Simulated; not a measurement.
# SnAu: levels of theory, part 2 of 3

Aim: for SnAu, compare levels of theory.

DFT LDA, scalar-relativistic, plane waves, PAW, and further levels as typed in the inputs. The steps go on from the part before.

### 3 Relaxing cell and atoms: PBEsol

The input, input.yaml:

```yaml
crystal:
  lattice:
    - [4.322, 0.0, 0.0]
    - [-2.161, 3.7429617952, 0.0]
    - [0.0, 0.0, 5.523]
  atoms:
    - { symbol: Au, position: [0.0, 0.0, 0.0] }
    - { symbol: Au, position: [0.0, 0.0, 0.5] }
    - { symbol: Sn, position: [0.3333333333, 0.6666666667, 0.25] }
    - { symbol: Sn, position: [0.6666666667, 0.3333333333, 0.75] }
scf:
  occupations: { method: gaussian, width: 0.1 }
output:
  forces: true
  stress: true
kpoints:
  mp_grid: { grid: [12, 12, 8] }
hamiltonian:
  xc: pbesol
relax:
  f_tol: 0.005
  cell: { stress_tol: 0.05 }
```

The run is started by

```console
dft run input.yaml --threads 8 --pin off --max-ram 20480MiB --backend cpu --events-out ev --progress --plain --runs-dir out
```

The program printed:

```text
Warning: RAYON_NUM_THREADS=8 ignored (pool sized by the plan → 8); use --threads N
Engine: dft, aarch64-unknown-linux-gnu
Pseudopotentials: kind: paw
Pseudopotential: Au, paw, valence charge 19, recommended cutoff 420 eV (normal), Au.paw
Pseudopotential: Sn, paw, valence charge 14, recommended cutoff 420 eV (normal), Sn.paw
Functional definition: PBEsol
  exchange = pbesol_x
  correlation = pbesol_c
Crystal: 4 atoms, lattice volume = 89.346 Å³
Basis set: ecut = 420 eV, 1765 PW (Γ), exchange–correlation on 60×60×80 points (8 copies of the dense FFT grid, shifted against one another)
Bands: 40, of which v1, the nominal top of the filled ones, is band 33 counted from 1 (32 counted from 0)
Symmetry: 24 space group operations
Space group: P63/mmc (ITA 194), of the structure as read, at distance tolerance 4.5e-5 Å
k-points: 95 of 1152
Non-local potential: Au, projectors of the file, l = 0: 3, l = 1: 2, l = 2: 2, l = 3: 1
Non-local potential: Sn, projectors of the file, l = 0: 2, l = 1: 2, l = 2: 2, l = 3: 2
PAW form: soft (Blöchl's): semilocal exchange-correlation on the pseudo side does not see the compensation charge
PAW frozen core: Au, regenerated for the run's functional, and the local potential with it (the file was generated under x = pbe(κ = 0.804, μ = 0.2195149727645171), c = pbe(β = 0.06672455060314922))
PAW frozen core: Sn, regenerated for the run's functional, and the local potential with it (the file was generated under x = pbe(κ = 0.804, μ = 0.2195149727645171), c = pbe(β = 0.06672455060314922))
PAW one-centre angular grid: Au, 590 points (default); XC on 64 Gauss nodes
PAW one-centre angular grid: Sn, 590 points (default); XC on 64 Gauss nodes
Initial density: superposition of atomic densities (neutral atoms: chi_scale 0, normalization atom), corrected by the library's trained network
Initial wavefunctions: pseudopotential atomic-orbital guess
Functional: x = pbesol(κ = 0.804, μ = 0.12345679012345678), c = pbesol(β = 0.046)
SCF iter   1: F=—  HF=-37914.547232 eV  |F-HF|=—  |Δ(HF+E_count)|=         —  Δρ=3.94e-3  dr2=1.13e-2  ethr=1.77e-3  ⟨swp⟩=7.0  Hψ=15554  notcnv=0  defer=12
preconditioner: auto → LDOS  [metal: Δε(μ)=0.025 eV  Ē_g=15.655 eV  σ=0.100 eV  W_gap=0.14  n_scr=22 (ndim 8)  ℏωp=27.8 eV  f_vac=0.022  D(μ)=1.49/eV (n_scr^D=8)  β→1.0]
SCF iter   2: F=—  HF=-37914.546846 eV  |F-HF|=—  |Δ(HF+E_count)|=   3.86e-4  Δρ=2.77e-3  dr2=6.05e-3  ethr=1.70e-5  ⟨swp⟩=2.3  Hψ=7476  notcnv=0  defer=77
SCF iter   3: F=—  HF=-37914.544212 eV  |F-HF|=—  |Δ(HF+E_count)|=   2.63e-3  Δρ=3.22e-4  dr2=8.12e-5  ethr=9.17e-6  ⟨swp⟩=2.0  Hψ=5972  notcnv=0  defer=77
SCF iter   4: F=—  HF=-37914.544212 eV  |F-HF|=—  |Δ(HF+E_count)|=   3.65e-8  Δρ=7.47e-5  dr2=4.51e-6  ethr=1.23e-7  ⟨swp⟩=2.0  Hψ=6541  notcnv=0  defer=77
SCF iter   5: F=—  HF=-37914.544211 eV  |F-HF|=—  |Δ(HF+E_count)|=   8.53e-7  Δρ=1.36e-5  dr2=1.60e-7  ethr=6.83e-9  ⟨swp⟩=2.0  Hψ=5972  notcnv=0  defer=77
SCF iter   6: F=-37914.544211 eV  HF=-37914.544211 eV  |F-HF|=7.57e-10  |Δ(HF+E_count)|=   6.49e-8  Δρ=2.43e-6  dr2=5.90e-9  ethr=1.52e-10  ⟨swp⟩=4.4  Hψ=11956  notcnv=0
SCF 1 converged in 6 iterations: F = -37914.544211 eV  dr2 = 5.90e-9
relax step   1: F+E_penalty+E_count = -37914.54421108 eV  Δ(F+E_penalty+E_count) = +0.000e0 eV  max|allowed force component| = 4.973e-17 eV/Å  Δτ_max = 0.0000 Å  P = +1.029 GPa  Ω = 89.346 Å³  (6 SCF iters, dr2 threshold 1.00e-7 eV, accepted)
Crystal: 4 atoms, lattice volume = 91.609 Å³
Basis set: ecut = 420 eV, 1813 PW (Γ), exchange–correlation on 60×60×80 points (8 copies of the dense FFT grid, shifted against one another)
Initial density: handed on by an earlier stage of this run
Initial wavefunctions: those handed on with the density
iter 1 solved again at ethr=2.43e-5 eV; its pass at ethr=3.10e-3 eV (dr2=1.61e-2 eV) is discarded
SCF iter   1: F=—  HF=-37914.546011 eV  |F-HF|=—  |Δ(HF+E_count)|=         —  Δρ=3.15e-3  dr2=1.62e-2  ethr=2.43e-5  ⟨swp⟩=1.2  Hψ=19343  notcnv=0
preconditioner: auto → LDOS  [metal: Δε(μ)=0.022 eV  Ē_g=15.557 eV  σ=0.100 eV  W_gap=0.12  n_scr=22 (ndim 8)  ℏωp=27.4 eV  f_vac=0.023  D(μ)=1.32/eV (n_scr^D=2)  β→1.0]
SCF iter   2: F=—  HF=-37914.544636 eV  |F-HF|=—  |Δ(HF+E_count)|=   1.37e-3  Δρ=3.18e-3  dr2=1.08e-2  ethr=2.43e-5  ⟨swp⟩=2.0  Hψ=5293  notcnv=0
SCF iter   3: F=—  HF=-37914.541915 eV  |F-HF|=—  |Δ(HF+E_count)|=   2.72e-3  Δρ=3.81e-4  dr2=1.78e-4  ethr=1.64e-5  ⟨swp⟩=2.0  Hψ=5021  notcnv=0
SCF iter   4: F=—  HF=-37914.541876 eV  |F-HF|=—  |Δ(HF+E_count)|=   3.94e-5  Δρ=5.19e-5  dr2=2.37e-6  ethr=2.69e-7  ⟨swp⟩=2.0  Hψ=5154  notcnv=0
SCF iter   5: F=-37914.541876 eV  HF=-37914.541876 eV  |F-HF|=3.66e-8  |Δ(HF+E_count)|=   1.34e-7  Δρ=1.21e-5  dr2=8.93e-8  ethr=6.06e-10  ⟨swp⟩=5.0  Hψ=14144  notcnv=0
SCF 2 converged in 5 iterations: F = -37914.541876 eV  dr2 = 8.93e-8
relax step   2: F+E_penalty+E_count = -37914.54187556 eV  Δ(F+E_penalty+E_count) = +2.336e-3 eV  max|allowed force component| = 1.388e-17 eV/Å  Δτ_max = 0.0000 Å  P = -1.207 GPa  Ω = 91.609 Å³  energy of the carried Pulay correction = -7.451e-4 eV  (5 SCF iters, dr2 threshold 4.00e-7 eV, rejected (line search))
Crystal: 4 atoms, lattice volume = 90.336 Å³
iter 1 solved again at ethr=7.96e-6 eV; its pass at ethr=3.10e-3 eV (dr2=5.25e-3 eV) is discarded
SCF iter   1: F=—  HF=-37914.548460 eV  |F-HF|=—  |Δ(HF+E_count)|=         —  Δρ=1.76e-3  dr2=5.00e-3  ethr=7.96e-6  ⟨swp⟩=1.2  Hψ=17301  notcnv=0
preconditioner: auto → LDOS  [metal: Δε(μ)=0.006 eV  Ē_g=15.628 eV  σ=0.100 eV  W_gap=0.03  n_scr=22 (ndim 8)  ℏωp=27.6 eV  f_vac=0.021  D(μ)=1.45/eV (n_scr^D=8)  β→1.0]
SCF iter   2: F=—  HF=-37914.547821 eV  |F-HF|=—  |Δ(HF+E_count)|=   6.39e-4  Δρ=1.58e-3  dr2=2.45e-3  ethr=7.57e-6  ⟨swp⟩=2.0  Hψ=5155  notcnv=0
SCF iter   3: F=—  HF=-37914.547190 eV  |F-HF|=—  |Δ(HF+E_count)|=   6.31e-4  Δρ=2.24e-4  dr2=5.65e-5  ethr=3.72e-6  ⟨swp⟩=2.1  Hψ=6475  notcnv=0
SCF iter   4: F=—  HF=-37914.547184 eV  |F-HF|=—  |Δ(HF+E_count)|=   6.28e-6  Δρ=2.86e-5  dr2=7.66e-7  ethr=8.56e-8  ⟨swp⟩=2.0  Hψ=6186  notcnv=0
SCF iter   5: F=—  HF=-37914.547187 eV  |F-HF|=—  |Δ(HF+E_count)|=   3.26e-6  Δρ=7.51e-6  dr2=3.25e-8  ethr=1.16e-9  ⟨swp⟩=2.0  Hψ=6178  notcnv=0
SCF iter   6: F=—  HF=-37914.547187 eV  |F-HF|=—  |Δ(HF+E_count)|=   6.72e-9  Δρ=1.06e-6  dr2=8.47e-10  ethr=4.93e-11  ⟨swp⟩=2.0  Hψ=6134  notcnv=0
SCF iter   7: F=—  HF=-37914.547187 eV  |F-HF|=—  |Δ(HF+E_count)|=  1.53e-10  Δρ=2.92e-7  dr2=5.07e-11  ethr=1.00e-12  ⟨swp⟩=5.0  Hψ=14201  notcnv=0
SCF iter   8: F=-37914.547187 eV  HF=-37914.547187 eV  |F-HF|=2.18e-11  |Δ(HF+E_count)|=  2.18e-11  Δρ=2.56e-8  dr2=1.90e-13  ethr=1.00e-12  ⟨swp⟩=4.0  Hψ=11791  notcnv=0
SCF 3 converged in 8 iterations: F = -37914.547187 eV  dr2 = 1.90e-13
relax step   3: F+E_penalty+E_count = -37914.54718719 eV  Δ(F+E_penalty+E_count) = -2.976e-3 eV  max|allowed force component| = 3.932e-17 eV/Å  Δτ_max = 0.0000 Å  P = +0.002 GPa  Ω = 90.336 Å³  energy of the carried Pulay correction = -3.287e-4 eV  (8 SCF iters, accepted)
Initial wavefunctions: pseudopotential atomic-orbital guess (no wavefunctions were taken with the density)
iter 1 solved again at ethr=5.61e-8 eV; its pass at ethr=3.10e-3 eV (dr2=3.70e-5 eV) is discarded
SCF iter   1: F=—  HF=-37914.547387 eV  |F-HF|=—  |Δ(HF+E_count)|=         —  Δρ=2.10e-4  dr2=8.64e-7  ethr=5.61e-8  ⟨swp⟩=4.0  Hψ=25268  notcnv=0
preconditioner: auto → LDOS  [metal: Δε(μ)=0.004 eV  Ē_g=15.632 eV  σ=0.100 eV  W_gap=0.02  n_scr=22 (ndim 8)  ℏωp=27.6 eV  f_vac=0.021  D(μ)=1.43/eV (n_scr^D=8)  β→1.0]
SCF iter   2: F=—  HF=-37914.547508 eV  |F-HF|=—  |Δ(HF+E_count)|=   1.21e-4  Δρ=5.60e-6  dr2=1.94e-8  ethr=1.31e-9  ⟨swp⟩=2.3  Hψ=6027  notcnv=0
SCF iter   3: F=—  HF=-37914.547508 eV  |F-HF|=—  |Δ(HF+E_count)|=  4.58e-10  Δρ=4.47e-6  dr2=1.65e-8  ethr=2.93e-11  ⟨swp⟩=2.0  Hψ=6931  notcnv=0
SCF iter   4: F=—  HF=-37914.547508 eV  |F-HF|=—  |Δ(HF+E_count)|=   5.28e-9  Δρ=1.74e-6  dr2=2.20e-9  ethr=2.50e-11  ⟨swp⟩=2.7  Hψ=6443  notcnv=0
SCF iter   5: F=—  HF=-37914.547508 eV  |F-HF|=—  |Δ(HF+E_count)|=  9.39e-10  Δρ=4.28e-7  dr2=1.51e-10  ethr=3.33e-12  ⟨swp⟩=2.0  Hψ=6099  notcnv=0
SCF iter   6: F=-37914.547508 eV  HF=-37914.547508 eV  |F-HF|=7.28e-12  |Δ(HF+E_count)|=  4.37e-11  Δρ=3.97e-8  dr2=1.03e-12  ethr=1.00e-12  ⟨swp⟩=5.0  Hψ=12763  notcnv=0
SCF 4 converged in 6 iterations: F = -37914.547508 eV  dr2 = 1.03e-12
relax step   4: F+E_penalty+E_count = -37914.54750783 eV  Δ(F+E_penalty+E_count) = -3.206e-4 eV  max|allowed force component| = 3.701e-17 eV/Å  Δτ_max = 0.0000 Å  P = +0.000 GPa  Ω = 90.336 Å³  stress off target by 2.34e-2 GPa  SCF on the basis re-selected at this cell (its energy is not comparable with the rows above)  (6 SCF iters)
basis re-selected at this cell: Δ(F+E_penalty+E_count) = -3.206e-4 eV, ΔP = -0.001 GPa vs the last step (what re-selecting the basis moved, of the pressure what is left beyond the Pulay correction that the steps carried, after the strain that the cell walked since its last selection, with what the two solves' SCF thresholds leave and, on support functions, any second-order correction that the steps lacked; it is no measure of the basis error at this ecutwfc). This SCF's stress stands 2.34e-2 GPa from its target on what of the cell is left free (relax.cell.stress_tol is 5.00e-2 GPa) and its largest allowed force component is 3.70e-17 eV/Å (relax.f_tol is 5.00e-3 eV/Å): within both
SCF converged after 6 iterations
Free energy (F): -37914.547508 eV
Harris-Foulkes:  -37914.547508 eV  (|F-HF|=7.28e-12)
Internal energy: -37914.540370 eV  (E = F + TS)
E sigma→0 (E₀):  -37914.543939 eV
Entropy (-TS):   -0.007137 eV (-1.784 meV/atom)
Fermi energy:    14.209521 eV
--- Per-component energies (eV) ---
  E_band       = -758.332312
  E_kinetic    = 1584.394214
  E_local      = -6318.626646  (includes V_loc(G=0)·N_el)
  E_nonlocal   = 90.800936
  E_hartree    = 3033.551542
  E_xc         = -1213.004497
  E_vxc        = -744.961028  (∫ρ·V_xc dr)
  E_paw        = -27261.499408  (= ΣΔE_a)
  E_vpaw       = -1437.045693  (= ΣTr[D̂ρ^β])
  E_aug_tail   = 0.002717  (compensation charges beyond the density's cutoff)
  E_ewald      = -7831.347866
  E_core_change = 1.188638  (= ΣΔE_core)
  E_smearing   = -0.007137  (= −TS)
  E_closure    = 0.000000  (closes the sum)
  Σ components = -37914.547508   (vs F -37914.547508, Δ=0.00e0)
--- Forces (eV/Å), atoms counted from 1 ---
  atom   1  Au     0.00000000     0.00000000     0.00000000
  atom   2  Au     0.00000000     0.00000000    -0.00000000
  atom   3  Sn     0.00000000     0.00000000     0.00000000
  atom   4  Sn     0.00000000    -0.00000000     0.00000000
  max |Σ_I F_I| component: 2.10e-29 eV/Å
--- Stress (GPa, compression-positive) ---
       -0.011093      -0.000000       0.000000
        0.000000      -0.011093       0.000000
        0.000000       0.000000       0.023412
  P = ⅓ Tr σ = 0.0004 GPa (0.004 kbar)
--- Relaxed structure (3 steps of the walk, 2 accepted, 1 SCFs on fresh bases) ---
  F+E_penalty+E_count = -37914.54750783 eV   max|allowed force component| = 3.701e-17 eV/Å   (the final SCF, on the basis selected at the relaxed cell)
  cell:  # Å, volume = 90.3359 Å³
    - [4.33462172961684, 0.0, 0.0]
    - [-2.16731086480842, 3.7538925336442257, 0.0]
    - [0.0, 0.0, 5.551719883057882]
  atoms:
    - { symbol: Au, position: [1.872617571963532e-34, 1.3721254626880735e-34, 0.0] }
    - { symbol: Au, position: [1.8749384616273354e-34, 1.3721254626880735e-34, 0.5] }
    - { symbol: Sn, position: [0.33333333333333337, 0.6666666666666667, 0.25] }
    - { symbol: Sn, position: [0.6666666666666667, 0.33333333333333337, 0.75] }
```

Wall time 9 s (8 threads of Arm Neoverse V1, shared host); peak memory 0.66 GiB.

Relaxation path:

| step | E - E(step 1) (eV/cell) | largest force component (eV/Å) | pressure (GPa) | volume (Å³) |
| --- | --- | --- | --- | --- |
| 1 | 0.0000 | 0.0000 | 1.03 | 89.35 |
| 2 | 0.0023 | 0.0000 | -1.21 | 91.61 |
| 3 | -0.0030 | 0.0000 | 0.00 | 90.34 |
| 4 | -0.0033 | 0.0000 | 0.00 | 90.34 |

Step 1 is the start. Step 4 repeats the geometry before it on a plane-wave basis chosen anew for that cell, so its energy need not be comparable with the rows above. Step 2 was tried and not accepted.

|  | before | after | change |
| --- | --- | --- | --- |
| a (Å) | 4.322 | 4.335 | +0.3 % |
| b (Å) | 4.322 | 4.335 | +0.3 % |
| c (Å) | 5.523 | 5.552 | +0.5 % |
| volume (Å³/atom) | 22.34 | 22.58 | +1.1 % |
| shortest distance (Å) | 2.761 | 2.776 | +0.5 % |
| space group (0.01 Å) | P6_3/mmc | P6_3/mmc | same |

Forces and stress were held to the start's 24 operations: a distortion of lower symmetry was not tested.

(Continued in part 3 of 3.)
